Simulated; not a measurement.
# ClH₃MgSi with the probe Cl-: a probe moved round a molecule

A grid of calculations on ClH₃MgSi (SMILES [SiH3][Mg][Cl]) with the probe Cl-, to see where the energy is lowest and how it rises around there.

Computed with an electronic-structure code. Level: RKS PBE0-D4/def2-SVPD.

## (1) Starting geometry

SMILES `[SiH3][Mg][Cl]`, 6 atoms, charge 0, spin multiplicity 1.

Atoms are counted from 1 here; the program's logs count them from 0.

Bond lengths: Si1–Mg2 2.567 Å, Si1–H4 1.508 Å, Si1–H5 1.508 Å, Si1–H6 1.509 Å, Mg2–Cl3 2.235 Å. Angles: Mg2–Si1–H4 112.3°, Mg2–Si1–H5 112.0°, Mg2–Si1–H6 111.6°, H4–Si1–H5 106.9°, H4–Si1–H6 106.9°, H5–Si1–H6 106.8°, Si1–Mg2–Cl3 179.2°.

As a file:

```xyz
6

Si   -0.7462    0.4343   -0.3870
Mg    1.2775   -0.7582    0.6476
Cl    3.0408   -1.7741    1.5725
H    -0.6915    0.4489   -1.8941
H    -2.0478   -0.2228   -0.0008
H    -0.8328    1.8719    0.0618
```

This geometry comes from a loose relaxation at PBE in a small basis, which is not shown.

## (2) Geometry optimisation

input.yaml

```yaml
crystal:
  periodic: [false, false, false]
  atoms:
    - { symbol: Si, position_ang: [-0.746159, 0.434264, -0.386951] }
    - { symbol: Mg, position_ang: [1.277477, -0.758155, 0.647578] }
    - { symbol: Cl, position_ang: [3.040751, -1.774107, 1.572462] }
    - { symbol: H, position_ang: [-0.691471, 0.448917, -1.894086] }
    - { symbol: H, position_ang: [-2.047771, -0.222804, -0.00084] }
    - { symbol: H, position_ang: [-0.832827, 1.871874, 0.061847] }
basis:
  gaussian: { orbitals: def2-SVPD }
hamiltonian:
  xc: pbe0
  dispersion: d4
output:
  forces: true
relax:
  f_tol: 0.003
  max_steps: 120
```

Run with:

```bash
> dft run input.yaml --threads 1 --pin off --max-ram 2560MiB --backend cpu --events-out ev --progress --plain --runs-dir out
```

Log (excerpt; [...] marks lines left out):

```text
Warning: RAYON_NUM_THREADS=1 ignored (pool sized by the plan → 1); use --threads N
[...]
Functional definition: PBE0
[...]
932 factors; integrals over basis functions are off by at most 5.7e-4 eV
[...]
mean field -25876.99474187 eV, -950.9620167066 hartree, gradient 5.6e-5 eV, S^2 0.000000; 0 other end points of the search recorded, 0 dependent functions left out
[...]
reference -25876.99478471 eV, -950.9620182812 hartree; 23, 23 occupied and 73, 73 virtual orbitals, 932 factors
relax step   1: F+E_penalty+E_count = -25877.07432909 eV  Δ(F+E_penalty+E_count) = +0.000e0 eV  max|allowed force component| = 1.580e-1 eV/Å  Δτ_max = 0.0000 Å  (22 SCF iters, accepted)
[...]
relax step   5: F+E_penalty+E_count = -25877.07736781 eV  Δ(F+E_penalty+E_count) = -1.965e-5 eV  max|allowed force component| = 3.420e-3 eV/Å  Δτ_max = 0.0082 Å  (27 SCF iters, accepted)
[...]
relax step   6: F+E_penalty+E_count = -25877.07737471 eV  Δ(F+E_penalty+E_count) = -6.898e-6 eV  max|allowed force component| = 1.877e-4 eV/Å  Δτ_max = 0.0019 Å  (19 SCF iters, accepted)
932 factors; integrals over basis functions are off by at most 5.5e-4 eV
mean field -25876.99764516 eV, -950.9621234006 hartree, gradient 3.4e-5 eV, S^2 0.000000; 1 other end points of the search recorded, 0 dependent functions left out
[...]
reference -25876.99768791 eV, -950.9621249716 hartree; 23, 23 occupied and 73, 73 virtual orbitals, 932 factors
Total energy: -25877.07741746 eV, -950.9650549786 hartree
Atom 0 at    -0.745096     0.437093    -0.382894 Å, force    -0.000043    -0.000036    -0.000070 eV/Å
Atom 1 at     1.275159    -0.747709     0.655632 Å, force     0.000025     0.000013     0.000049 eV/Å
Atom 2 at     3.029319    -1.776879     1.556940 Å, force     0.000004     0.000050     0.000055 eV/Å
Atom 3 at    -0.681885     0.441608    -1.880729 Å, force    -0.000150     0.000070    -0.000083 eV/Å
Atom 4 at    -2.036798    -0.222150    -0.002860 Å, force    -0.000024    -0.000015    -0.000033 eV/Å
Atom 5 at    -0.840698     1.868025     0.053921 Å, force     0.000188    -0.000083     0.000082 eV/Å
Dipole moment:    -0.302837     0.177809    -0.155468 e Å
```

Wall time 13 s (1 thread of Intel Xeon 6975P-C (Granite Rapids), shared host); peak memory 0.19 GiB.

Relaxation path:

```
step  energy from step 1 (eV)  largest force component (eV/Å)
   1                   0.0000                          0.1580
   2                  -0.0028                          0.0483
   3                  -0.0030                          0.0043
   4                  -0.0030                          0.0027
   5                  -0.0030                          0.0034
   6                  -0.0030                          0.0002
```

Bond lengths before and after, largest changes first:

```
   bond  before (Å)  after (Å)  change (Å)
Mg2–Cl3       2.235      2.225      -0.011
 Si1–H6       1.509      1.499      -0.009
 Si1–H5       1.508      1.499      -0.009
 Si1–H4       1.508      1.499      -0.009
Si1–Mg2       2.567      2.562      -0.005
```

## (3) The part Cl− alone

input.yaml

```yaml
crystal:
  periodic: [false, false, false]
  atoms:
    - { symbol: Cl, position_ang: [0.0, 0.0, 0.0] }
total_charge: -1
basis:
  gaussian: { orbitals: def2-SVPD }
hamiltonian:
  xc: pbe0
```

Run with:

```bash
> dft run input.yaml --threads 1 --pin off --max-ram 2560MiB --backend cpu --events-out ev --progress --plain --runs-dir out
```

Log:

```text
Warning: RAYON_NUM_THREADS=1 ignored (pool sized by the plan → 1); use --threads N
Engine: dft, x86_64-unknown-linux-gnu
[... 1 set-up line as earlier in the session ...]
  parameter a = 0.25
  parameter kappa = 0.804
  parameter beta = 0.06672455060314922
  exchange = (1 - a)*pbe_x(kappa = kappa, mu = beta*pi^2/3) + a*exact_x
  correlation = pbe_c(beta = beta)
241 factors; their error is unknown
mean field evaluation 1: about -12514.4560 eV, gradient 2.8e1 eV
mean field evaluation 2: about -12514.5157 eV, gradient 2.9e1 eV
mean field evaluation 4: about -12516.6742 eV, gradient 1.3e-1 eV
mean field evaluation 8: about -12516.7547 eV, gradient 1.5e-4 eV
mean field -12516.75470856 eV, -459.9822513785 hartree, gradient 1.6e-6 eV, S^2 0.000000; 0 other end points of the search recorded, 0 dependent functions left out
reference -12516.75472559 eV, -459.9822520042 hartree; 9, 9 occupied and 18, 18 virtual orbitals, 241 factors
Total energy: -12516.75472559 eV, -459.9822520042 hartree
```

Run time: 0.11 s. Hardware: 1 thread of Intel Xeon 6975P-C (Granite Rapids), shared host; peak memory 0.074 GiB.

## (4) Setting up the map

The probe is moved over the molecule's main plane (x and y are the axes of that plane, centred on the molecule).

- x of the probe's Cl atom: 15 values from −5.95 to 5.95 Å
- y of the probe's Cl atom: 11 values from −4.25 to 4.25 Å

Nothing else is relaxed (molecule and probe rigid). Energies count from molecule and probe far apart, each relaxed in its own basis (no counterpoise correction). Points are written as (first, second).

The probe Cl- moves over a plane: the molecule's main plane. The molecule is turned into the frame of its main axes, as the inputs below show.

Below, 3 of the grid's runs; all are launched alike.

## (5) Grid point (5.95 Å, 0.85 Å)

input.yaml

```yaml
crystal:
  periodic: [false, false, false]
  atoms:
    - { symbol: Si, position_ang: [-2.449501, -0.0001, 0.0] }
    - { symbol: Mg, position_ang: [0.112475, 0.000215, 0.0] }
    - { symbol: Cl, position_ang: [2.337026, -0.000115, 0.0] }
    - { symbol: H, position_ang: [-3.008775, -1.085488, -0.869868] }
    - { symbol: H, position_ang: [-3.00913, -0.211063, 1.374711] }
    - { symbol: H, position_ang: [-3.009723, 1.295586, -0.504841] }
    - { symbol: Cl, position_ang: [5.95, 0.85, 0.0] }
total_charge: -1
basis:
  gaussian: { orbitals: def2-SVPD }
hamiltonian:
  xc: pbe0
  dispersion: d4
output:
  forces: true
```

Run with:

```bash
> dft run input.yaml --threads 1 --pin off --max-ram 2560MiB --backend cpu --events-out ev --progress --plain --runs-dir out
```

Log (excerpt; [...] marks lines left out):

```text
Warning: RAYON_NUM_THREADS=1 ignored (pool sized by the plan → 1); use --threads N
[...]
[... 1 set-up line as earlier in the session ...]
[...]
1115 factors; integrals over basis functions are off by at most 1.0e-3 eV
[...]
mean field -38393.53888789 eV, -1410.9365300547 hartree, gradient 4.0e-5 eV, S^2 0.000000; 0 other end points of the search recorded, 0 dependent functions left out
[...]
reference -38393.53893320 eV, -1410.9365317195 hartree; 32, 32 occupied and 91, 91 virtual orbitals, 1115 factors
Total energy: -38393.64942022 eV, -1410.9405920429 hartree
Atom 0 at    -2.449501    -0.000100     0.000000 Å, force     0.182311     0.004119    -0.000062 eV/Å
Atom 1 at     0.112475     0.000215     0.000000 Å, force     0.519665     0.008314    -0.000004 eV/Å
Atom 2 at     2.337026    -0.000115     0.000000 Å, force    -0.444671    -0.018739    -0.000000 eV/Å
Atom 3 at    -3.008775    -1.085488    -0.869868 Å, force    -0.102588    -0.015258    -0.010555 eV/Å
Atom 4 at    -3.009130    -0.211063     1.374711 Å, force    -0.101706    -0.004627     0.016616 eV/Å
Atom 5 at    -3.009723     1.295586    -0.504841 Å, force    -0.100170     0.013331    -0.005999 eV/Å
Atom 6 at     5.950000     0.850000     0.000000 Å, force     0.047158     0.012860     0.000005 eV/Å
Dipole moment:    -4.264394    -0.562091    -0.000017 e Å
```

It took 3.3 s on 1 thread of Intel Xeon 6975P-C (Granite Rapids), shared host; peak memory 0.26 GiB.

Energy on the map's scale: 4.2 kcal/mol.

## (6) Point (0.00 Å, −2.55 Å)

input.yaml: that of step 5 with these lines changed.

```diff
@@ -9,3 +9,3 @@
     - { symbol: H, position_ang: [-3.009723, 1.295586, -0.504841] }
-    - { symbol: Cl, position_ang: [5.95, 0.85, 0.0] }
+    - { symbol: Cl, position_ang: [0.0, -2.55, 0.0] }
 total_charge: -1
```

Run with:

```bash
> dft run input.yaml --threads 1 --pin off --max-ram 2560MiB --backend cpu --events-out ev --progress --plain --runs-dir out
```

Log (excerpt; [...] marks lines left out):

```text
Warning: RAYON_NUM_THREADS=1 ignored (pool sized by the plan → 1); use --threads N
[...]
[... 1 set-up line as earlier in the session ...]
[...]
1115 factors; integrals over basis functions are off by at most 1.0e-3 eV
[...]
mean field -38395.43647477 eV, -1411.0062650861 hartree, gradient 2.0e-5 eV, S^2 0.000000; 0 other end points of the search recorded, 0 dependent functions left out
[...]
reference -38395.43651729 eV, -1411.0062666488 hartree; 32, 32 occupied and 91, 91 virtual orbitals, 1115 factors
Total energy: -38395.59671121 eV, -1411.0121536667 hartree
Atom 0 at    -2.449501    -0.000100     0.000000 Å, force     0.497410     0.436423    -0.096195 eV/Å
Atom 1 at     0.112475     0.000215     0.000000 Å, force    -0.403311    -1.850471     0.007115 eV/Å
Atom 2 at     2.337026    -0.000115     0.000000 Å, force     0.809224     0.741187    -0.000598 eV/Å
Atom 3 at    -3.008775    -1.085488    -0.869868 Å, force    -0.046047     0.051558    -0.016658 eV/Å
Atom 4 at    -3.009130    -0.211063     1.374711 Å, force    -0.177607     0.024474     0.076949 eV/Å
Atom 5 at    -3.009723     1.295586    -0.504841 Å, force    -0.532106     0.150220    -0.003629 eV/Å
Atom 6 at     0.000000    -2.550000     0.000000 Å, force    -0.147563     0.446610     0.033017 eV/Å
Dipole moment:    -0.167096     0.821894    -0.002491 e Å
```

It took 3.5 s on 1 thread of Intel Xeon 6975P-C (Granite Rapids), shared host; peak memory 0.28 GiB.

That is −41 kcal/mol from the zero.

## (7) The run at (3.40 Å, −3.40 Å)

input.yaml: that of step 6 with these lines changed.

```diff
@@ -9,3 +9,3 @@
     - { symbol: H, position_ang: [-3.009723, 1.295586, -0.504841] }
-    - { symbol: Cl, position_ang: [0.0, -2.55, 0.0] }
+    - { symbol: Cl, position_ang: [3.4, -3.4, 0.0] }
 total_charge: -1
```

Run with:

```bash
> dft run input.yaml --threads 1 --pin off --max-ram 2560MiB --backend cpu --events-out ev --progress --plain --runs-dir out
```

Log (excerpt; [...] marks lines left out):

```text
Warning: RAYON_NUM_THREADS=1 ignored (pool sized by the plan → 1); use --threads N
[...]
[... 1 set-up line as earlier in the session ...]
[...]
1115 factors; integrals over basis functions are off by at most 1.0e-3 eV
[...]
mean field -38393.67528870 eV, -1410.9415426918 hartree, gradient 1.1e-5 eV, S^2 0.000000; 0 other end points of the search recorded, 0 dependent functions left out
[...]
reference -38393.67533361 eV, -1410.9415443425 hartree; 32, 32 occupied and 91, 91 virtual orbitals, 1115 factors
Total energy: -38393.79248267 eV, -1410.9458494907 hartree
Atom 0 at    -2.449501    -0.000100     0.000000 Å, force     0.218419     0.010162    -0.005589 eV/Å
Atom 1 at     0.112475     0.000215     0.000000 Å, force     0.552038    -0.346136     0.000089 eV/Å
Atom 2 at     2.337026    -0.000115     0.000000 Å, force    -0.349803     0.422360    -0.000053 eV/Å
Atom 3 at    -3.008775    -1.085488    -0.869868 Å, force    -0.084934     0.005297    -0.007438 eV/Å
Atom 4 at    -3.009130    -0.211063     1.374711 Å, force    -0.103133     0.013369     0.018232 eV/Å
Atom 5 at    -3.009723     1.295586    -0.504841 Å, force    -0.132664     0.035562    -0.005585 eV/Å
Atom 6 at     3.400000    -3.400000     0.000000 Å, force    -0.099923    -0.140614     0.000345 eV/Å
Dipole moment:    -2.503818     2.196233    -0.000570 e Å
```

Wall time 3.5 s (1 thread of Intel Xeon 6975P-C (Granite Rapids), shared host); peak memory 0.27 GiB.

That is 0.9 kcal/mol from the zero.

## (8) Energy over the grid

131 points were computed, and 34 have no value (skipped by design, atoms too close, or no result). Energies in kcal/mol, from molecule and probe far apart, each relaxed in its own basis (no counterpoise correction):

```tsv
y of the probe's Cl atom (Å) ↓, x of the probe's Cl atom (Å) →	−5.95	−5.10	−4.25	−3.40	−2.55	−1.70	−0.85	0.00	0.85	1.70	2.55	3.40	4.25	5.10	5.95
4.25	−3	−4	−5	−7	−9	−11	−12	−12	−10	−6	−3	0	1	2	2
3.40	−4	−5	−7	−7	−9	−15	−22	−24	−19	−10	−3	1	2	3	3
2.55	−5	−6	0	32	45	3	−32	−40	−28	1	17	11	5	4	3
1.70	−6	−4	46	–	–	118	22	–	–	169	202	95	20	5	4
0.85	−6	−1	102	–	–	–	–	–	–	–	–	–	70	9	4
0.00	−7	−1	135	–	–	–	–	–	–	–	–	–	110	11	4
−0.85	−6	−1	96	–	–	–	–	–	–	–	–	–	70	9	4
−1.70	−6	−4	33	175	–	87	15	–	–	169	202	95	20	5	4
−2.55	−4	−6	−2	14	17	−11	−35	−41	−28	0	17	11	5	4	3
−3.40	−3	−5	−7	−8	−11	−17	−23	−24	−19	−10	−3	1	2	3	3
−4.25	−3	−4	−5	−7	−9	−11	−13	−13	−10	−6	−3	0	1	2	2
```

The largest force on an atom (eV/Å) at each point:

| y of the probe's Cl atom (Å) ↓, x of the probe's Cl atom (Å) → | −5.95 | −5.10 | −4.25 | −3.40 | −2.55 | −1.70 | −0.85 | 0.00 | 0.85 | 1.70 | 2.55 | 3.40 | 4.25 | 5.10 | 5.95 |
| --- | --- | --- | --- | --- | --- | --- | --- | --- | --- | --- | --- | --- | --- | --- | --- |
| 4.25 | 0.3 | 0.3 | 0.4 | 0.4 | 0.5 | 0.7 | 0.8 | 0.9 | 0.9 | 0.8 | 0.6 | 0.5 | 0.4 | 0.4 | 0.3 |
| 3.40 | 0.4 | 0.4 | 0.5 | 0.6 | 0.7 | 1.0 | 1.4 | 1.6 | 1.5 | 1.2 | 0.9 | 0.7 | 0.5 | 0.4 | 0.4 |
| 2.55 | 0.5 | 0.4 | 1.4 | 6.0 | 7.3 | 3.7 | 1.8 | 1.9 | 2.0 | 3.6 | 3.4 | 1.8 | 0.7 | 0.5 | 0.4 |
| 1.70 | 0.6 | 0.6 | 7.0 | – | – | 15.5 | 8.6 | – | – | 18.4 | 18.4 | 10.5 | 2.4 | 0.6 | 0.5 |
| 0.85 | 0.8 | 1.3 | 12.8 | – | – | – | – | – | – | – | – | – | 8.1 | 1.0 | 0.5 |
| 0.00 | 1.0 | 1.4 | 19.6 | – | – | – | – | – | – | – | – | – | 12.3 | 1.3 | 0.5 |
| −0.85 | 0.8 | 1.2 | 12.2 | – | – | – | – | – | – | – | – | – | 8.1 | 1.0 | 0.5 |
| −1.70 | 0.6 | 0.6 | 5.1 | 20.1 | – | 14.9 | 8.6 | – | – | 18.4 | 18.5 | 10.5 | 2.4 | 0.6 | 0.5 |
| −2.55 | 0.5 | 0.5 | 0.9 | 3.3 | 4.3 | 2.3 | 1.8 | 1.9 | 2.0 | 3.6 | 3.4 | 1.8 | 0.7 | 0.5 | 0.4 |
| −3.40 | 0.4 | 0.4 | 0.4 | 0.6 | 0.7 | 1.0 | 1.4 | 1.6 | 1.5 | 1.2 | 0.9 | 0.7 | 0.5 | 0.4 | 0.4 |
| −4.25 | 0.3 | 0.3 | 0.4 | 0.4 | 0.5 | 0.7 | 0.9 | 0.9 | 0.9 | 0.8 | 0.6 | 0.5 | 0.4 | 0.4 | 0.3 |

## (9) What came out

| quantity | value |
| --- | --- |
| lowest point | (0.00 Å, −2.55 Å) [nearest 1 Mg at 2.55 Å], −41 kcal/mol |
| highest computed point (blank points may lie higher) | (2.55 Å, −1.70 Å), 243 kcal/mol above the lowest |
| largest force on an atom (eV/Å) | 0.3 at (−5.95 Å, 4.25 Å) to 20.1 at (−3.40 Å, −1.70 Å); 1.9 at the lowest point |
| time for the whole task | 8.1 min on 1 thread, shared host |

**Reading.** The lowest computed point is at (0.00 Å, −2.55 Å) [nearest 1 Mg at 2.55 Å], −41 kcal/mol from molecule and probe far apart, each relaxed in its own basis (no counterpoise correction). The grid is coarse, so the true minimum lies between grid points and may sit elsewhere than the lowest one. The highest computed point, (2.55 Å, −1.70 Å) [nearest 1 Cl at 1.71 Å], lies 243 kcal/mol above the lowest. Between some neighbouring points the energy changes steeply; a change of electronic state there was not ruled out. Without a counterpoise correction the wells come out somewhat too deep.
